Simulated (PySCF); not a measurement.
# Zr, Zr⁺: excitation energies in def2-TZVPPD with ECP28, part 2 of 4

Each state of zirconium is computed at each level; their differences give the excitation energy. How far do the methods differ?

PySCF 2.14.0; def2-TZVPPD with ECP28, scalar relativity through the core potential. The scripts are equivalent inputs of a driver's runs.

### 2 Zr [Kr] 4d1 5s2 5p1: the ladder of methods

**UHF**

input.py reads:

```python
from pyscf import gto, scf, dft, mp, cc
import basis_set_exchange as bse
txt = bse.get_basis("def2-TZVPPD", elements=["Zr"], fmt="nwchem", header=False)
cut = txt.index("\nECP")
mol = gto.M(atom="Zr 0 0 0", charge=0, spin=2, symmetry="D2h",
            basis=gto.basis.parse(txt[:cut]),
            ecp={"Zr": gto.basis.parse_ecp(txt[cut:])})
mf = scf.UHF(mol)
mf.irrep_nelec = {'Ag': (2, 2), 'B1g': (1, 0), 'B1u': (2, 1), 'B2u': (1, 1), 'B3u': (1, 1)}
mf.kernel()
```

The program printed:

```text
damping factor = 0
level_shift factor = 0
DIIS = <class 'pyscf.scf.diis.CDIIS'>
diis_start_cycle = 1
diis_space = 10
diis_damp = 0
SCF conv_tol = 1e-09
SCF conv_tol_grad = None
number electrons alpha = 7  beta = 5
cycle= 1 E= -46.3387903996356  delta_E= -0.0061  |g|= 0.0248  |ddm|= 0.105
cycle= 2 E= -46.3402671703709  delta_E= -0.00148  |g|= 0.0147  |ddm|= 0.0608
cycle= 3 E= -46.34189694408  delta_E= -0.00163  |g|= 0.015  |ddm|= 0.0735
cycle= 4 E= -46.3393928508282  delta_E= 0.0025  |g|= 0.0125  |ddm|= 0.122
cycle= 5 E= -46.3366348398489  delta_E= 0.00276  |g|= 0.00964  |ddm|= 0.221
cycle= 6 E= -46.3368097822058  delta_E= -0.000175  |g|= 0.00722  |ddm|= 0.028
cycle= 7 E= -46.3366055181833  delta_E= 0.000204  |g|= 0.00565  |ddm|= 0.108
cycle= 8 E= -46.3369254413793  delta_E= -0.00032  |g|= 0.00399  |ddm|= 0.062
cycle= 9 E= -46.3372963844  delta_E= -0.000371  |g|= 0.00302  |ddm|= 0.145
cycle= 10 E= -46.337301158797  delta_E= -4.77e-06  |g|= 0.00187  |ddm|= 0.0207
cycle= 11 E= -46.337306247688  delta_E= -5.09e-06  |g|= 0.0002  |ddm|= 0.0138
cycle= 12 E= -46.3373058027195  delta_E= 4.45e-07  |g|= 0.000172  |ddm|= 0.00477
cycle= 13 E= -46.3373059051371  delta_E= -1.02e-07  |g|= 5.41e-05  |ddm|= 0.0027
cycle= 14 E= -46.3373059051309  delta_E= 6.24e-12  |g|= 6.8e-06  |ddm|= 0.000544
converged SCF energy = -46.3373059051309  <S^2> = 2.0738278  2S+1 = 3.0488213
```

CPU time 0.61 s on a shared host, the integrals not counted.

Orbital energies by shell (radii are means over both spins):

```
shell  electrons  mean orbital energy (eV)  spread (eV)  rms radius (bohr)
 4s α          1                   -73.589            0               1.29
 4s β          1                   -72.426            0               1.29
 4p α          3                   -45.544        1.118               1.46
 4p β          3                   -43.977        0.883               1.46
 4d α          1                   -11.816            0               2.20
 5s α          1                    -8.492            0               3.83
 5s β          1                    -7.013            0               3.83
 5p α          1                    -4.481            0               5.08
```

⟨S²⟩ = 2.074, ⟨L²⟩ = 8.54.

⟨L²⟩ = 8.54 against 12 for a pure F term, so this real determinant mixes terms. Energies and moments cover only the electrons outside the core potential.

**LDA**

input.py, as changed from the run before:

```diff
@@ -7,3 +7,3 @@
             ecp={"Zr": gto.basis.parse_ecp(txt[cut:])})
-mf = scf.UHF(mol)
+mf = dft.UKS(mol, xc="LDA,VWN")
 mf.irrep_nelec = {'Ag': (2, 2), 'B1g': (1, 0), 'B1u': (2, 1), 'B2u': (1, 1), 'B3u': (1, 1)}
```

The program printed:

```text
damping factor = 0
level_shift factor = 0
DIIS = <class 'pyscf.scf.diis.CDIIS'>
diis_start_cycle = 1
diis_space = 10
diis_damp = 0
SCF conv_tol = 1e-09
SCF conv_tol_grad = None
number electrons alpha = 7  beta = 5
XC functionals = LDA,VWN
    P. A. M. Dirac.,  Math. Proc. Cambridge Philos. Soc. 26, 376 (1930)
    F. Bloch.,  Z. Phys. 57, 545 (1929)
    S. H. Vosko, L. Wilk, and M. Nusair.,  Can. J. Phys. 58, 1200 (1980)
cycle= 1 E= -46.6405562528835  delta_E= -0.00621  |g|= 0.0137  |ddm|= 0.636
cycle= 2 E= -46.6406053072055  delta_E= -4.91e-05  |g|= 0.00635  |ddm|= 0.164
cycle= 3 E= -46.6405024580124  delta_E= 0.000103  |g|= 0.00495  |ddm|= 0.0903
cycle= 4 E= -46.6401854737849  delta_E= 0.000317  |g|= 0.00817  |ddm|= 0.116
cycle= 5 E= -46.6406391681316  delta_E= -0.000454  |g|= 0.00574  |ddm|= 0.187
cycle= 6 E= -46.6407694231625  delta_E= -0.00013  |g|= 0.00531  |ddm|= 0.143
cycle= 7 E= -46.6407557115275  delta_E= 1.37e-05  |g|= 0.00529  |ddm|= 0.0139
cycle= 8 E= -46.6403212274436  delta_E= 0.000434  |g|= 0.0112  |ddm|= 0.239
cycle= 9 E= -46.6403125091488  delta_E= 8.72e-06  |g|= 0.0115  |ddm|= 0.00208
cycle= 10 E= -46.6404901310533  delta_E= -0.000178  |g|= 0.0095  |ddm|= 0.0731
[... 98 lines left out ...]
cycle= 43 E= -46.6400900305498  delta_E= 0.00132  |g|= 0.0809  |ddm|= 0.0631
cycle= 44 E= -46.6408736615283  delta_E= -0.000784  |g|= 0.0736  |ddm|= 0.0714
cycle= 45 E= -46.6418429559339  delta_E= -0.000969  |g|= 0.0663  |ddm|= 0.0679
cycle= 46 E= -46.6467899759391  delta_E= -0.00495  |g|= 0.0883  |ddm|= 1.35
cycle= 47 E= -46.6434354148168  delta_E= 0.00335  |g|= 0.0531  |ddm|= 1.34
cycle= 48 E= -46.6444644723859  delta_E= -0.00103  |g|= 0.0444  |ddm|= 0.055
cycle= 49 E= -46.6482579667635  delta_E= -0.00379  |g|= 0.0671  |ddm|= 1.32
cycle= 50 E= -46.6457376577042  delta_E= 0.00252  |g|= 0.0326  |ddm|= 1.31
cycle= 51 E= -46.6495382210831  delta_E= -0.0038  |g|= 0.0509  |ddm|= 1.31
cycle= 52 E= -46.6464299916138  delta_E= 0.00311  |g|= 0.0227  |ddm|= 1.29
[... the stored log ends here ...]
```

It used 12 s of CPU time after the integrals (shared host).

This run did not converge, so its energy enters no difference.

**PBE**

input.py, as changed from the run before:

```diff
@@ -7,3 +7,3 @@
             ecp={"Zr": gto.basis.parse_ecp(txt[cut:])})
-mf = dft.UKS(mol, xc="LDA,VWN")
+mf = dft.UKS(mol, xc="PBE")
 mf.irrep_nelec = {'Ag': (2, 2), 'B1g': (1, 0), 'B1u': (2, 1), 'B2u': (1, 1), 'B3u': (1, 1)}
```

The program printed:

```text
damping factor = 0
level_shift factor = 0
DIIS = <class 'pyscf.scf.diis.CDIIS'>
diis_start_cycle = 1
diis_space = 10
diis_damp = 0
SCF conv_tol = 1e-09
SCF conv_tol_grad = None
number electrons alpha = 7  beta = 5
XC functionals = PBE
    J. P. Perdew, K. Burke, and M. Ernzerhof.,  Phys. Rev. Lett. 77, 3865 (1996)
    J. P. Perdew, K. Burke, and M. Ernzerhof.,  Phys. Rev. Lett. 78, 1396 (1997)
    J. P. Perdew, K. Burke, and M. Ernzerhof.,  Phys. Rev. Lett. 77, 3865 (1996)
    J. P. Perdew, K. Burke, and M. Ernzerhof.,  Phys. Rev. Lett. 78, 1396 (1997)
cycle= 1 E= -46.7789339169934  delta_E= -0.00497  |g|= 0.0226  |ddm|= 0.589
cycle= 2 E= -46.7790485767853  delta_E= -0.000115  |g|= 0.0125  |ddm|= 0.261
cycle= 3 E= -46.7790372896621  delta_E= 1.13e-05  |g|= 0.0103  |ddm|= 0.23
cycle= 4 E= -46.7784860371929  delta_E= 0.000551  |g|= 0.0105  |ddm|= 0.162
cycle= 5 E= -46.7772213376063  delta_E= 0.00126  |g|= 0.022  |ddm|= 0.242
cycle= 6 E= -46.7785880995181  delta_E= -0.00137  |g|= 0.0113  |ddm|=  0.3
cycle= 7 E= -46.7787434726642  delta_E= -0.000155  |g|= 0.00995  |ddm|= 0.0608
cycle= 8 E= -46.778823481186  delta_E= -8e-05  |g|= 0.00938  |ddm|= 0.0378
cycle= 9 E= -46.7727527679556  delta_E= 0.00607  |g|= 0.0523  |ddm|= 0.715
cycle= 10 E= -46.7777521216276  delta_E= -0.005  |g|= 0.0194  |ddm|= 0.423
[... 97 lines left out ...]
cycle= 41 E= -46.7839676768913  delta_E= 0.00646  |g|= 0.0575  |ddm|= 1.34
cycle= 42 E= -46.7918416628425  delta_E= -0.00787  |g|= 0.0773  |ddm|= 1.34
cycle= 43 E= -46.7855204146278  delta_E= 0.00632  |g|= 0.0402  |ddm|= 1.33
cycle= 44 E= -46.786682367179  delta_E= -0.00116  |g|= 0.0252  |ddm|= 0.0683
cycle= 45 E= -46.7945439150971  delta_E= -0.00786  |g|= 0.0436  |ddm|= 1.32
cycle= 46 E= -46.7872097451813  delta_E= 0.00733  |g|= 0.0221  |ddm|= 1.31
cycle= 47 E= -46.7949637113176  delta_E= -0.00775  |g|= 0.0399  |ddm|= 1.31
cycle= 48 E= -46.7872220275919  delta_E= 0.00774  |g|= 0.024  |ddm|= 1.31
cycle= 49 E= -46.7952538840138  delta_E= -0.00803  |g|= 0.0344  |ddm|= 1.31
cycle= 50 E= -46.7871049424258  delta_E= 0.00815  |g|= 0.0278  |ddm|= 1.31
[... the stored log ends here ...]
```

CPU time 18 s on a shared host, the integrals not counted.

This run did not converge, so its energy enters no difference.

**PBE0**

input.py, as changed from the run before:

```diff
@@ -7,3 +7,3 @@
             ecp={"Zr": gto.basis.parse_ecp(txt[cut:])})
-mf = dft.UKS(mol, xc="PBE")
+mf = dft.UKS(mol, xc="PBE0")
 mf.irrep_nelec = {'Ag': (2, 2), 'B1g': (1, 0), 'B1u': (2, 1), 'B2u': (1, 1), 'B3u': (1, 1)}
```

The program printed:

```text
damping factor = 0
level_shift factor = 0
DIIS = <class 'pyscf.scf.diis.CDIIS'>
diis_start_cycle = 1
diis_space = 10
diis_damp = 0
SCF conv_tol = 1e-09
SCF conv_tol_grad = None
number electrons alpha = 7  beta = 5
XC functionals = PBE0
    C. Adamo and V. Barone.,  J. Chem. Phys. 110, 6158 (1999)
    M. Ernzerhof and G. E. Scuseria.,  J. Chem. Phys. 110, 5029 (1999)
cycle= 1 E= -46.7650280297022  delta_E= -0.00454  |g|= 0.0159  |ddm|= 0.417
cycle= 2 E= -46.7659644472385  delta_E= -0.000936  |g|= 0.00971  |ddm|= 0.102
cycle= 3 E= -46.7674579925063  delta_E= -0.00149  |g|= 0.0119  |ddm|= 0.112
cycle= 4 E= -46.7652669678751  delta_E= 0.00219  |g|= 0.00552  |ddm|= 0.195
cycle= 5 E= -46.7648216141771  delta_E= 0.000445  |g|= 0.00456  |ddm|= 0.153
cycle= 6 E= -46.7648238165567  delta_E= -2.2e-06  |g|= 0.0029  |ddm|= 0.0096
cycle= 7 E= -46.7648246256287  delta_E= -8.09e-07  |g|= 0.000245  |ddm|= 0.0176
cycle= 8 E= -46.76482480268  delta_E= -1.77e-07  |g|= 0.000312  |ddm|= 0.00181
cycle= 9 E= -46.7648254908522  delta_E= -6.88e-07  |g|= 5.2e-05  |ddm|= 0.0101
cycle= 10 E= -46.7648257224968  delta_E= -2.32e-07  |g|= 3.25e-05  |ddm|= 0.00985
cycle= 11 E= -46.764825723069  delta_E= -5.72e-10  |g|= 8.9e-06  |ddm|= 0.000328
converged SCF energy = -46.764825723069  <S^2> = 2.0088053  2S+1 = 3.0058645
```

It used 1.4 s of CPU time after the integrals (shared host).

**r2SCAN**

input.py, as changed from the run before:

```diff
@@ -7,3 +7,3 @@
             ecp={"Zr": gto.basis.parse_ecp(txt[cut:])})
-mf = dft.UKS(mol, xc="PBE0")
+mf = dft.UKS(mol, xc="R2SCAN")
 mf.irrep_nelec = {'Ag': (2, 2), 'B1g': (1, 0), 'B1u': (2, 1), 'B2u': (1, 1), 'B3u': (1, 1)}
```

The program printed:

```text
damping factor = 0
level_shift factor = 0
DIIS = <class 'pyscf.scf.diis.CDIIS'>
diis_start_cycle = 1
diis_space = 10
diis_damp = 0
SCF conv_tol = 1e-09
SCF conv_tol_grad = None
number electrons alpha = 7  beta = 5
XC functionals = R2SCAN
    J. W. Furness, A. D. Kaplan, J. Ning, J. P. Perdew, and J. Sun.,  J. Phys. Chem. Lett. 11, 8208-8215 (2020)
    J. W. Furness, A. D. Kaplan, J. Ning, J. P. Perdew, and J. Sun.,  J. Phys. Chem. Lett. 11, 9248-9248 (2020)
    J. W. Furness, A. D. Kaplan, J. Ning, J. P. Perdew, and J. Sun.,  J. Phys. Chem. Lett. 11, 8208-8215 (2020)
    J. W. Furness, A. D. Kaplan, J. Ning, J. P. Perdew, and J. Sun.,  J. Phys. Chem. Lett. 11, 9248-9248 (2020)
cycle= 1 E= -46.7823061710389  delta_E= -0.00418  |g|= 0.0258  |ddm|= 0.433
cycle= 2 E= -46.8005945961128  delta_E= -0.0183  |g|= 0.092  |ddm|= 1.21
cycle= 3 E= -46.7926208140842  delta_E= 0.00797  |g|= 0.0542  |ddm|= 0.748
cycle= 4 E= -46.7991726051486  delta_E= -0.00655  |g|= 0.0607  |ddm|= 0.625
cycle= 5 E= -46.7815751861889  delta_E= 0.0176  |g|= 0.0318  |ddm|= 0.959
cycle= 6 E= -46.7812399437793  delta_E= 0.000335  |g|= 0.0392  |ddm|= 0.226
cycle= 7 E= -46.7836663800879  delta_E= -0.00243  |g|= 0.0313  |ddm|= 0.211
cycle= 8 E= -46.7838480754924  delta_E= -0.000182  |g|= 0.0283  |ddm|= 0.114
cycle= 9 E= -46.7846307155866  delta_E= -0.000783  |g|= 0.036  |ddm|= 0.126
cycle= 10 E= -46.7821336841532  delta_E= 0.0025  |g|= 0.0194  |ddm|= 0.347
[... 93 lines left out ...]
cycle= 37 E= -46.7882754228338  delta_E= -0.000148  |g|= 0.0187  |ddm|= 0.0218
cycle= 38 E= -46.7884092132797  delta_E= -0.000134  |g|= 0.0195  |ddm|= 0.0196
cycle= 39 E= -46.7885513686472  delta_E= -0.000142  |g|= 0.0204  |ddm|= 0.019
cycle= 40 E= -46.7886461625045  delta_E= -9.48e-05  |g|= 0.0228  |ddm|= 0.0177
cycle= 41 E= -46.7887409115004  delta_E= -9.47e-05  |g|= 0.0248  |ddm|= 0.0183
cycle= 42 E= -46.7888727872995  delta_E= -0.000132  |g|= 0.0257  |ddm|= 0.0186
cycle= 43 E= -46.7889734797942  delta_E= -0.000101  |g|= 0.0267  |ddm|= 0.017
cycle= 44 E= -46.7890684707121  delta_E= -9.5e-05  |g|= 0.0277  |ddm|= 0.0169
cycle= 45 E= -46.7893135067401  delta_E= -0.000245  |g|= 0.0276  |ddm|= 0.0236
cycle= 46 E= -46.7893271003428  delta_E= -1.36e-05  |g|= 0.0323  |ddm|= 0.018
[... the stored log ends here ...]
```

It used 42 s of CPU time after the integrals (shared host).

This run did not converge, so its energy enters no difference.

**LC-wPBE**

input.py, as changed from the run before:

```diff
@@ -7,3 +7,3 @@
             ecp={"Zr": gto.basis.parse_ecp(txt[cut:])})
-mf = dft.UKS(mol, xc="R2SCAN")
+mf = dft.UKS(mol, xc="LC_WPBE")
 mf.irrep_nelec = {'Ag': (2, 2), 'B1g': (1, 0), 'B1u': (2, 1), 'B2u': (1, 1), 'B3u': (1, 1)}
```

The program printed:

```text
damping factor = 0
level_shift factor = 0
DIIS = <class 'pyscf.scf.diis.CDIIS'>
diis_start_cycle = 1
diis_space = 10
diis_damp = 0
SCF conv_tol = 1e-09
SCF conv_tol_grad = None
number electrons alpha = 7  beta = 5
XC functionals = LC_WPBE
    O. A. Vydrov and G. E. Scuseria.,  J. Chem. Phys. 125, 234109 (2006)
cycle= 1 E= -46.7858521208768  delta_E= -0.00561  |g|= 0.0196  |ddm|= 0.286
cycle= 2 E= -46.7870562548058  delta_E= -0.0012  |g|= 0.0118  |ddm|= 0.0864
cycle= 3 E= -46.7881331978026  delta_E= -0.00108  |g|= 0.0122  |ddm|= 0.066
cycle= 4 E= -46.788343247085  delta_E= -0.00021  |g|= 0.0124  |ddm|= 0.0117
cycle= 5 E= -46.7851791433109  delta_E= 0.00316  |g|= 0.00968  |ddm|= 0.27
cycle= 6 E= -46.7853315561495  delta_E= -0.000152  |g|= 0.00675  |ddm|= 0.0263
cycle= 7 E= -46.7857171965413  delta_E= -0.000386  |g|= 0.00564  |ddm|= 0.0705
cycle= 8 E= -46.7865717945733  delta_E= -0.000855  |g|= 0.00446  |ddm|= 0.136
cycle= 9 E= -46.7871359100486  delta_E= -0.000564  |g|= 0.00818  |ddm|= 0.257
cycle= 10 E= -46.7871837401011  delta_E= -4.78e-05  |g|= 0.00534  |ddm|= 0.0287
cycle= 11 E= -46.7872009183346  delta_E= -1.72e-05  |g|= 0.00201  |ddm|= 0.0313
cycle= 12 E= -46.7872088625187  delta_E= -7.94e-06  |g|= 0.000159  |ddm|= 0.0181
cycle= 13 E= -46.7872088896818  delta_E= -2.72e-08  |g|= 5.86e-05  |ddm|= 0.00217
cycle= 14 E= -46.7872088981735  delta_E= -8.49e-09  |g|= 1.02e-05  |ddm|= 0.000735
cycle= 15 E= -46.7872088977234  delta_E= 4.5e-10  |g|= 1.62e-05  |ddm|= 8.74e-05
converged SCF energy = -46.7872088977234  <S^2> = 2.0154926  2S+1 = 3.0103107
```

CPU time 2.4 s on a shared host, the integrals not counted.

**wB97M-V**

input.py, as changed from the run before:

```diff
@@ -7,3 +7,3 @@
             ecp={"Zr": gto.basis.parse_ecp(txt[cut:])})
-mf = dft.UKS(mol, xc="LC_WPBE")
+mf = dft.UKS(mol, xc="WB97M_V")
 mf.irrep_nelec = {'Ag': (2, 2), 'B1g': (1, 0), 'B1u': (2, 1), 'B2u': (1, 1), 'B3u': (1, 1)}
```

The program printed:

```text
damping factor = 0
level_shift factor = 0
DIIS = <class 'pyscf.scf.diis.CDIIS'>
diis_start_cycle = 1
diis_space = 10
diis_damp = 0
SCF conv_tol = 1e-09
SCF conv_tol_grad = None
number electrons alpha = 7  beta = 5
XC functionals = WB97M_V
    N. Mardirossian and M. Head-Gordon.,  J. Chem. Phys. 144, 214110 (2016)
NLC functional = WB97M_V
cycle= 1 E= -46.7019414185041  delta_E= -0.0044  |g|= 0.0147  |ddm|= 0.357
cycle= 2 E= -46.7023671743847  delta_E= -0.000426  |g|= 0.0061  |ddm|= 0.0681
cycle= 3 E= -46.7026052444222  delta_E= -0.000238  |g|= 0.00526  |ddm|= 0.0396
cycle= 4 E= -46.7028496388915  delta_E= -0.000244  |g|= 0.00541  |ddm|= 0.0336
cycle= 5 E= -46.702371634771  delta_E= 0.000478  |g|= 0.00491  |ddm|= 0.0692
cycle= 6 E= -46.7021003169279  delta_E= 0.000271  |g|= 0.00447  |ddm|= 0.0535
cycle= 7 E= -46.7023044851964  delta_E= -0.000204  |g|= 0.00364  |ddm|= 0.0908
cycle= 8 E= -46.7024422215003  delta_E= -0.000138  |g|= 0.00299  |ddm|= 0.0352
cycle= 9 E= -46.7027908109781  delta_E= -0.000349  |g|= 0.00449  |ddm|= 0.233
cycle= 10 E= -46.7027970680023  delta_E= -6.26e-06  |g|= 0.00409  |ddm|= 0.00475
cycle= 11 E= -46.7028132984469  delta_E= -1.62e-05  |g|= 0.0013  |ddm|= 0.0148
cycle= 12 E= -46.7028205699992  delta_E= -7.27e-06  |g|= 0.000136  |ddm|= 0.0246
cycle= 13 E= -46.7028206399358  delta_E= -6.99e-08  |g|= 1.49e-05  |ddm|= 0.00185
cycle= 14 E= -46.7028206414531  delta_E= -1.52e-09  |g|= 1.32e-06  |ddm|= 0.000323
cycle= 15 E= -46.7028206414607  delta_E= -7.58e-12  |g|= 4.5e-07  |ddm|= 2.05e-05
converged SCF energy = -46.7028206414607  <S^2> = 2.0128949  2S+1 = 3.0085843
```

It used 5.1 s of CPU time after the integrals (shared host).

**revPBE**

input.py, as changed from the run before:

```diff
@@ -7,3 +7,3 @@
             ecp={"Zr": gto.basis.parse_ecp(txt[cut:])})
-mf = dft.UKS(mol, xc="WB97M_V")
+mf = dft.UKS(mol, xc="PBE_R,PBE")
 mf.irrep_nelec = {'Ag': (2, 2), 'B1g': (1, 0), 'B1u': (2, 1), 'B2u': (1, 1), 'B3u': (1, 1)}
```

The program printed:

```text
damping factor = 0
level_shift factor = 0
DIIS = <class 'pyscf.scf.diis.CDIIS'>
diis_start_cycle = 1
diis_space = 10
diis_damp = 0
SCF conv_tol = 1e-09
SCF conv_tol_grad = None
number electrons alpha = 7  beta = 5
XC functionals = PBE_R,PBE
    Y. Zhang and W. Yang.,  Phys. Rev. Lett. 80, 890 (1998)
    J. P. Perdew, K. Burke, and M. Ernzerhof.,  Phys. Rev. Lett. 77, 3865 (1996)
    J. P. Perdew, K. Burke, and M. Ernzerhof.,  Phys. Rev. Lett. 78, 1396 (1997)
cycle= 1 E= -46.8124671412967  delta_E= -0.00489  |g|= 0.0247  |ddm|= 0.561
cycle= 2 E= -46.812810908979  delta_E= -0.000344  |g|= 0.0135  |ddm|= 0.269
cycle= 3 E= -46.8131846453049  delta_E= -0.000374  |g|= 0.0123  |ddm|= 0.277
cycle= 4 E= -46.8125433218167  delta_E= 0.000641  |g|= 0.0054  |ddm|= 0.191
cycle= 5 E= -46.8122002191119  delta_E= 0.000343  |g|= 0.00974  |ddm|= 0.212
cycle= 6 E= -46.8124807239893  delta_E= -0.000281  |g|= 0.00547  |ddm|= 0.174
cycle= 7 E= -46.8125755309844  delta_E= -9.48e-05  |g|= 0.00548  |ddm|= 0.113
cycle= 8 E= -46.8125957051957  delta_E= -2.02e-05  |g|= 0.00579  |ddm|= 0.0263
cycle= 9 E= -46.8124369684795  delta_E= 0.000159  |g|= 0.00586  |ddm|= 0.177
cycle= 10 E= -46.8123796251944  delta_E= 5.73e-05  |g|= 0.00678  |ddm|= 0.0414
[... 98 lines left out ...]
cycle= 43 E= -46.8225792807449  delta_E= 0.00718  |g|= 0.0236  |ddm|=  1.3
cycle= 44 E= -46.8307678549812  delta_E= -0.00819  |g|= 0.0471  |ddm|=  1.3
cycle= 45 E= -46.822715240086  delta_E= 0.00805  |g|= 0.0237  |ddm|= 1.29
cycle= 46 E= -46.8316426669279  delta_E= -0.00893  |g|= 0.0354  |ddm|= 1.29
cycle= 47 E= -46.8226225245392  delta_E= 0.00902  |g|= 0.0271  |ddm|= 1.29
cycle= 48 E= -46.8317751126656  delta_E= -0.00915  |g|= 0.0337  |ddm|= 1.29
cycle= 49 E= -46.8225819346976  delta_E= 0.00919  |g|= 0.0274  |ddm|= 1.29
cycle= 50 E= -46.8317833038946  delta_E= -0.0092  |g|= 0.0341  |ddm|= 1.29
cycle= 51 E= -46.8226640069734  delta_E= 0.00912  |g|= 0.0262  |ddm|= 1.29
cycle= 52 E= -46.8315251934641  delta_E= -0.00886  |g|= 0.0365  |ddm|= 1.29
[... the stored log ends here ...]
```

It used 18 s of CPU time after the integrals (shared host).

This run did not converge, so its energy enters no difference.

**M06-2X**

input.py, as changed from the run before:

```diff
@@ -7,3 +7,3 @@
             ecp={"Zr": gto.basis.parse_ecp(txt[cut:])})
-mf = dft.UKS(mol, xc="PBE_R,PBE")
+mf = dft.UKS(mol, xc="M062X")
 mf.irrep_nelec = {'Ag': (2, 2), 'B1g': (1, 0), 'B1u': (2, 1), 'B2u': (1, 1), 'B3u': (1, 1)}
```

The program printed:

```text
damping factor = 0
level_shift factor = 0
DIIS = <class 'pyscf.scf.diis.CDIIS'>
diis_start_cycle = 1
diis_space = 10
diis_damp = 0
SCF conv_tol = 1e-09
SCF conv_tol_grad = None
number electrons alpha = 7  beta = 5
XC functionals = M062X
    Y. Zhao and D. G. Truhlar.,  Theor. Chem. Acc. 120, 215 (2008)
    Y. Zhao and D. G. Truhlar.,  Theor. Chem. Acc. 120, 215 (2008)
cycle= 1 E= -46.6979054917542  delta_E= -0.00423  |g|= 0.0122  |ddm|= 0.368
cycle= 2 E= -46.6982745793926  delta_E= -0.000369  |g|= 0.00545  |ddm|= 0.0747
cycle= 3 E= -46.6984523564513  delta_E= -0.000178  |g|= 0.0041  |ddm|= 0.037
cycle= 4 E= -46.6987012680894  delta_E= -0.000249  |g|= 0.00462  |ddm|= 0.0419
cycle= 5 E= -46.698423304078  delta_E= 0.000278  |g|= 0.00357  |ddm|= 0.0482
cycle= 6 E= -46.6981180032137  delta_E= 0.000305  |g|= 0.00258  |ddm|= 0.0994
cycle= 7 E= -46.6981193283642  delta_E= -1.33e-06  |g|= 0.00277  |ddm|= 0.00598
cycle= 8 E= -46.6981524632801  delta_E= -3.31e-05  |g|= 0.00107  |ddm|= 0.0878
cycle= 9 E= -46.6981615380296  delta_E= -9.07e-06  |g|= 0.000523  |ddm|= 0.0204
cycle= 10 E= -46.6981616043222  delta_E= -6.63e-08  |g|= 0.000189  |ddm|= 0.00642
cycle= 11 E= -46.6981615888957  delta_E= 1.54e-08  |g|= 2.16e-05  |ddm|= 0.00257
cycle= 12 E= -46.6981615864059  delta_E= 2.49e-09  |g|= 6.96e-06  |ddm|= 0.00046
cycle= 13 E= -46.6981615865906  delta_E= -1.85e-10  |g|= 2.84e-06  |ddm|= 0.000134
converged SCF energy = -46.6981615865906  <S^2> = 2.0183222  2S+1 = 3.01219
```

It used 3.6 s of CPU time after the integrals (shared host).

### 3 Zr [Kr] 4d1 5s2 5p1, continued

**MP2 (valence)**

input.py, as its differences from that of step 2:

```diff
@@ -7,4 +7,5 @@
             ecp={"Zr": gto.basis.parse_ecp(txt[cut:])})
-mf = dft.UKS(mol, xc="M062X")
+mf = scf.UHF(mol)
 mf.irrep_nelec = {'Ag': (2, 2), 'B1g': (1, 0), 'B1u': (2, 1), 'B2u': (1, 1), 'B3u': (1, 1)}
 mf.kernel()
+mp.UMP2(mf, frozen=4).kernel()
```

No log was kept for this step.

It used 0.1 s of CPU time after the integrals (shared host).

With 4 electrons correlated, the MP2 correlation energy is -0.04222 hartree (-0.00720 same spin, -0.03502 opposite spin); the SCS form gives -0.04442. Largest pairs of shells: 5s-5s -0.0152, 5s-5p -0.0151, 4d-5s -0.0101, 4d-5p -0.0019, 5p-5p 0.0000.

**MP2 (valence and next inner shell)**

input.py, as changed from the run before:

```diff
@@ -10,2 +10,2 @@
 mf.kernel()
-mp.UMP2(mf, frozen=4).kernel()
+mp.UMP2(mf, frozen=0).kernel()
```

The driver printed no log here.

It used 0.15 s of CPU time after the integrals (shared host).

With 12 electrons correlated, the MP2 correlation energy is -0.25436 hartree (-0.07132 same spin, -0.18304 opposite spin); the SCS form gives -0.24342. Largest pairs of shells: 4p-4p -0.1126, 4p-5s -0.0326, 4p-4d -0.0282, 4s-4p -0.0235, 5s-5s -0.0152.

Radial density 4πr²ρ of Zr at UHF, the electrons outside the core potential:

```
r (bohr)   density  spin density
  0.0483  1.19e-05         0.000
  0.0812  4.83e-05         0.000
   0.137  0.000279         0.000
   0.230   0.00290         0.000
   0.386    0.0747         0.003
   0.650      2.03         0.061
    1.09      8.50         0.380
    1.84      3.52         0.490
    3.09      1.12         0.368
    5.20     0.432         0.218
    8.75    0.0291         0.024
    14.7  5.22e-05         0.000
```

(Continued in part 3 of 4.)
